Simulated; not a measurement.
# CsHf3Sn: one candidate structure, part 3 of 3

Where does CsHf3Sn go from the start given, cubic perovskite type (Pm-3m, No. 221)?

DFT PBE, scalar-relativistic, plane waves, PAW.

## (4) The relaxation

input.yaml

```yaml
crystal:
  lattice:
    - [5.5037700436, 0.0, 0.0]
    - [0.0, 5.5037700436, 0.0]
    - [0.0, 0.0, 5.5037700436]
  atoms:
    - { symbol: Cs, position: [0.0, 0.0, 0.0] }
    - { symbol: Hf, position: [0.0, 0.5, 0.5] }
    - { symbol: Hf, position: [0.5, 0.0, 0.5] }
    - { symbol: Hf, position: [0.5, 0.5, 0.0] }
    - { symbol: Sn, position: [0.5, 0.5, 0.5] }
basis:
  ecutwfc: 420
kpoints:
  mp_grid: { grid: [8, 8, 8] }
hamiltonian:
  xc: pbe
scf:
  occupations: { method: gaussian, width: 0.1 }
output:
  forces: true
  stress: true
  eigenvalues: true
relax:
  adjacent_minimum: "off"
  f_tol: 0.01
  max_steps: 80
  cell: { stress_tol: 0.05 }
```

Launch:

```console
$ dft run input.yaml --threads 1 --pin off --max-ram 2560MiB --backend cpu --events-out ev --progress --plain --runs-dir out
```

The program printed, shortened:

```text
Warning: RAYON_NUM_THREADS=1 ignored (pool sized by the plan → 1); use --threads N
[...]
Pseudopotentials: kind: paw
Pseudopotential: Cs, paw, valence charge 9, recommended cutoff 420 eV (normal), Cs.paw
Pseudopotential: Hf, paw, valence charge 26, recommended cutoff 420 eV (normal), Hf.paw
Pseudopotential: Sn, paw, valence charge 14, recommended cutoff 420 eV (normal), Sn.paw
Functional definition: PBE
[...]
Crystal: 5 atoms, lattice volume = 166.717 Å³
[...]
  cell:  # Å, volume = 167.6224 Å³
    - [5.513711617358057, -2.407412430484045e-35, -6.419766481290786e-35]
    - [-1.2037062152420224e-34, 5.513711617358057, 0.0]
    - [-8.024708101613482e-35, 0.0, 5.513711617358057]
  atoms:
    - { symbol: Cs, position: [4.665722899346743e-36, 4.3741152181375707e-36, -1.3122345654412714e-36] }
    - { symbol: Hf, position: [-9.914661161111826e-36, 0.5, 0.5] }
    - { symbol: Hf, position: [0.5, 1.4580384060458568e-36, 0.5] }
    - { symbol: Hf, position: [0.5, 0.5, 7.43599587083387e-36] }
    - { symbol: Sn, position: [0.5, 0.5, 0.5] }
```

It took 83 s on 1 thread of Arm Neoverse V1, shared host; peak memory 0.56 GiB.

Step by step:

```
step  E - E(step 1) (eV/cell)  largest force component (eV/Å)  pressure (GPa)  volume (Å³)
   1                   0.0000                          0.0000            0.22       166.72
   2                  -0.0004                          0.0000           -0.04       167.62
   3                  -0.0005                          0.0000           -0.04       167.62
```

Step 1 is the start. Step 3 repeats the geometry before it on a plane-wave basis chosen anew for that cell, so its energy need not be comparable with the rows above.

|  | before | after | change |
| --- | --- | --- | --- |
| a (Å) | 5.504 | 5.514 | +0.2 % |
| b (Å) | 5.504 | 5.514 | +0.2 % |
| c (Å) | 5.504 | 5.514 | +0.2 % |
| volume (Å³/atom) | 33.34 | 33.52 | +0.5 % |
| shortest distance (Å) | 2.752 | 2.757 | +0.2 % |
| space group (0.01 Å) | Pm-3m | Pm-3m | same |

The run keeps the 48 symmetry operations of the start, so it could not have lowered the symmetry.

## (5) Results

The summary covers parts 1 to 3. Changes of volume or cell count from the first structure of part 1.

Formation energies count from the elements, computed with the same settings in runs not shown here.

| quantity | value |
| --- | --- |
| cell | a = 5.514 Å, b = 5.514 Å, c = 5.514 Å, α = 90.00°, β = 90.00°, γ = 90.00° |
| space group | Pm-3m (No. 221) |
| volume | 33.52 Å³/atom |
| gap on the mesh | none (metal) |
| formation energy from the elements | +1.365 eV/atom |

In words: The space group stayed Pm-3m, and from the first guess the volume went from 24.62 to 33.52 Å³/atom. The formation energy of +1.36 eV/atom is positive, so the elements lie lower than this structure; another structure of the compound can lie lower. Spin-orbit coupling is left out for Hf.
